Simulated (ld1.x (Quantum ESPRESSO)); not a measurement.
# Bi: generating and testing an RRKJ potential

Task: generate the file, and judge it by its errors in other configurations, its logarithmic derivatives, its ghosts and its cutoff.

Method: ld1.x (Quantum ESPRESSO) 7.5, PBE, scalar-relativistic.

**1. The design**

The settings as typed:

- element: bismuth (Bi, Z = 83)
- type: norm-conserving RRKJ (Kleinman–Bylander form)
- frozen core: [Xe] 4f14 5d10
- valence charge: 5
- reference configuration: 6s1 6p4
- partial waves: 6s (bound): rc 1.80 bohr; 6p (bound): rc 2.00 bohr
- local potential: all-electron potential smoothed inside 1.70 bohr (lloc = -1)
- core correction: Bessel-smoothed model core, default radius (core density twice the valence density)

The outer shells as boxes (Hund's rule for the drawing; the calculation is spin-unpolarised):

```
[Xe] core
4f [↑↓][↑↓][↑↓][↑↓][↑↓][↑↓][↑↓]
5d [↑↓][↑↓][↑↓][↑↓][↑↓]
6s [↑ ]
6p [↑↓][↑ ][↑ ]
```

An earlier all-electron run gives the scale for the radii.

All-electron outer shells of the reference configuration (PBE, scalar-relativistic, ld1.x):

| shell | level (eV) | outermost node (bohr) | outermost maximum (bohr) |
| --- | --- | --- | --- |
| 5p | -97.60 | 0.48 | 0.86 |
| 5d | -28.70 | 0.51 | 1.03 |
| 6s | -15.50 | 0.98 | 1.86 |
| 6p | -5.24 | 1.14 | 2.41 |

**2. Generation**

Input file Bi.in:

```
 &input
   title='Bi', zed=83., rel=1, dft='PBE', iswitch=3,
   config='[Xe] 4f14 5d10 6s1 6p4',
   nld=2, rlderiv=2.20, eminld=-3.0, emaxld=5.0, deld=0.02
 /
 &inputp
   pseudotype=2, tm=.false., rho0=0.02, lloc=-1, rcloc=1.70,
   nlcc=.true., new_core_ps=.true.,
   file_pseudopw='Bi.UPF', file_wfcaegen='ae.wfc', file_wfcncgen='nc.wfc', file_beta='beta', file_chi='chi'
 /
2
6S  1  0   1.00   0.00  1.80  1.80  0.0
6P  2  1   4.00   0.00  2.00  2.00  0.0
 &test
   configts(1)='6s1 6p4'
 /
```

Run with:

```bash
ld1.x < Bi.in > Bi.out
```

Output in Bi.out (without the banner and most projector matrices):

```text
     Program LD1 v.7.5
     --------------------------- All-electron run ----------------------------

     Bi
     scalar relativistic calculation

     atomic number is 83.00
     dft =PBE   lsd =0 sic =0 latt =0  beta=0.20 tr2=1.0E-14
     Exchange-correlation= PBE
                           (   1   4   3   4   0   0   0)
     mesh =1283 r(mesh) = 100.09897 a.u. xmin = -7.00 dx = 0.01250
     1 Ry =  13.60569312 eV, c = 137.03599908

     n l     nl                  e(Ry)          e(Ha)          e(eV)
     1 0     1S 1( 2.00)     -6665.6386     -3332.8193    -90690.6332
     2 0     2S 1( 2.00)     -1197.7173      -598.8587    -16295.7740
     2 1     2P 1( 6.00)     -1024.2915      -512.1458    -13936.1959
     3 0     3S 1( 2.00)      -289.2141      -144.6071     -3934.9587
     3 1     3P 1( 6.00)      -239.6820      -119.8410     -3261.0402
     4 0     4S 1( 2.00)       -66.4851       -33.2426      -904.5763
     4 1     4P 1( 6.00)       -50.2608       -25.1304      -683.8324
     3 2     3D 1(10.00)      -190.0134       -95.0067     -2585.2636
     5 0     5S 1( 2.00)       -11.7265        -5.8632      -159.5472
     5 1     5P 1( 6.00)        -7.1736        -3.5868       -97.6017
     4 2     4D 1(10.00)       -31.7388       -15.8694      -431.8280
     4 3     4F 1(14.00)       -11.3453        -5.6726      -154.3601
     5 2     5D 1(10.00)        -2.1095        -1.0548       -28.7013
     6 0     6S 1( 1.00)        -1.1393        -0.5696       -15.5004
     6 1     6P 1( 4.00)        -0.3853        -0.1927        -5.2426

     final scf error:  7.8E-15 reached in  26 iterations

     Etot =  -43060.810449 Ry,  -21530.405225 Ha, -585872.172598 eV

     Ekin =   48863.517653 Ry,   24431.758827 Ha,  664822.026098 eV
     Encl = -107649.825795 Ry,  -53824.912898 Ha,-1464650.494512 eV
     Eh   =   16514.443530 Ry,    8257.221765 Ha,  224690.450762 eV
     Exc  =    -788.945837 Ry,    -394.472918 Ha,  -10734.154946 eV

     normalization and overlap integrals

     s(1S/1S) =  1.000000  <r> =   0.0158  <r2> =    0.0003  r(max) =   0.0096
     s(2S/2S) =  1.000000  <r> =   0.0665  <r2> =    0.0052  r(max) =   0.0561
     s(2P/2P) =  1.000000  <r> =   0.0605  <r2> =    0.0045  r(max) =   0.0471
     s(3S/3S) =  1.000000  <r> =   0.1716  <r2> =    0.0337  r(max) =   0.1582
     s(3P/3P) =  1.000000  <r> =   0.1737  <r2> =    0.0350  r(max) =   0.1582
     s(4S/4S) =  1.000000  <r> =   0.3770  <r2> =    0.1603  r(max) =   0.3565
     s(4P/4P) =  1.000000  <r> =   0.4026  <r2> =    0.1841  r(max) =   0.3748
     s(3D/3D) =  1.000000  <r> =   0.1575  <r2> =    0.0290  r(max) =   0.1295
     s(5S/5S) =  1.000000  <r> =   0.8308  <r2> =    0.7728  r(max) =   0.7739
     s(5P/5P) =  1.000000  <r> =   0.9476  <r2> =    1.0117  r(max) =   0.8553
     s(4D/4D) =  1.000000  <r> =   0.4225  <r2> =    0.2059  r(max) =   0.3795
     s(4F/4F) =  1.000000  <r> =   0.4410  <r2> =    0.2321  r(max) =   0.3434
     s(5D/5D) =  1.000000  <r> =   1.2290  <r2> =    1.7473  r(max) =   1.0316
     s(6S/6S) =  1.000000  <r> =   2.1466  <r2> =    5.2115  r(max) =   1.8564
     s(6P/6P) =  1.000000  <r> =   2.9627  <r2> =   10.1359  r(max) =   2.4137

     ------------------------ End of All-electron run ------------------------

     --------------------- Generating NC pseudopotential ---------------------

      Generating local potential from pseudized AE potential:
      Matching radius rcloc =   1.7000

      Local pseudo, rcloc= 1.701 Estimated cut-off energy=     8.70 Ry

      Computing core charge for nlcc:

       r > 1.81 : true rho core
      Core charge pseudized with two Bessel functions
      Integrated core pseudo-charge :  15.61

      Wfc   6S  rcut= 1.788  Estimated cut-off energy=       13.63 Ry
      Using 4 Bessel functions for this wfc, rho(0) = 0.020
      This function has    0 nodes for 0 < r <    1.788

      Wfc   6P  rcut= 1.976  Estimated cut-off energy=       43.48 Ry
      This function has    0 nodes for 0 < r <    1.976

     ------------------- End of pseudopotential generation -------------------

     [... the all-electron block is printed once more ...]


     Computing logarithmic derivative in   2.19774
     Computing logarithmic derivative in   2.19774
     Computing the partial wave expansion
     R is outside the sphere for l=    0 j= 0.00
     R is outside the sphere for l=    1 j= 0.00

     ---------------------- Testing the pseudopotential ----------------------

     Bi
     scalar relativistic calculation

     atomic number is 83.00   valence charge is  5.00
     dft =PBE   lsd =0 sic =0 latt =0  beta=0.20 tr2=1.0E-14
     mesh =1283 r(mesh) = 100.09897 xmin = -7.00 dx = 0.01250

     n l     nl             e AE (Ry)        e PS (Ry)    De AE-PS (Ry)
     1 0     6S   1( 1.00)       -1.13925       -1.13926        0.00001
     2 1     6P   1( 4.00)       -0.38533       -0.38533        0.00000

     eps = 7.6E-15  iter =  3

     Etot =  -43060.810449 Ry,  -21530.405225 Ha, -585872.172598 eV
     Etotps =   -34.807477 Ry,     -17.403738 Ha,    -473.579850 eV

     Ekin =       3.369795 Ry,       1.684898 Ha,      45.848401 eV
     Encl =     -21.342805 Ry,     -10.671403 Ha,    -290.383660 eV
     Ehrt =       8.066648 Ry,       4.033324 Ha,     109.752334 eV
     Ecxc =     -27.831058 Ry,     -13.915529 Ha,    -378.660835 eV
     (Ecc =     -24.526426 Ry,     -12.263213 Ha,    -333.699029 eV)
     Epseu=       2.929943 Ry,       1.464972 Ha,      39.863911 eV

     ---------------------- End of pseudopotential test ----------------------
```

Wall time 1.4 s (1 thread, shared host). (Generation and the later configuration tests together.)

Partial waves on a coarse radial grid (AE all-electron, PS pseudo):

```
r (bohr)    6s AE   6s PS    6p AE   6p PS
   0.100  -0.1388  0.0486  -0.1045  0.0024
   0.200   0.0416  0.0890   0.0129  0.0094
   0.300   0.2676  0.1157   0.1866  0.0206
   0.400   0.0810  0.1282   0.1103  0.0353
   0.500  -0.2028  0.1315  -0.0674  0.0530
   0.600  -0.3764  0.1341  -0.2161  0.0731
   0.700  -0.4007  0.1460  -0.2901  0.0955
   0.800  -0.3094  0.1754  -0.2907  0.1202
   0.900  -0.1519  0.2263  -0.2367  0.1478
   1.000   0.0309  0.2976  -0.1490  0.1788
   1.100   0.2110  0.3833  -0.0448  0.2138
   1.200   0.3722  0.4750   0.0636  0.2531
   1.300   0.5070  0.5634   0.1680  0.2966
   1.400   0.6133  0.6411   0.2638  0.3436
   1.500   0.6923  0.7038   0.3486  0.3929
   1.600   0.7465  0.7499   0.4215  0.4426
   1.700   0.7796  0.7799   0.4826  0.4905
   1.800   0.7948  0.7948   0.5324  0.5343
   1.900   0.7958  0.7958   0.5720  0.5721
   2.000   0.7855  0.7855   0.6022  0.6022
   2.100   0.7663  0.7663   0.6243  0.6243
   2.200   0.7406  0.7406   0.6391  0.6391
   2.300   0.7102  0.7102   0.6477  0.6477
   2.400   0.6765  0.6765   0.6508  0.6508
   2.500   0.6407  0.6407   0.6495  0.6495
   2.600   0.6039  0.6039   0.6442  0.6442
```

(Part 1 of 2 ends here.)
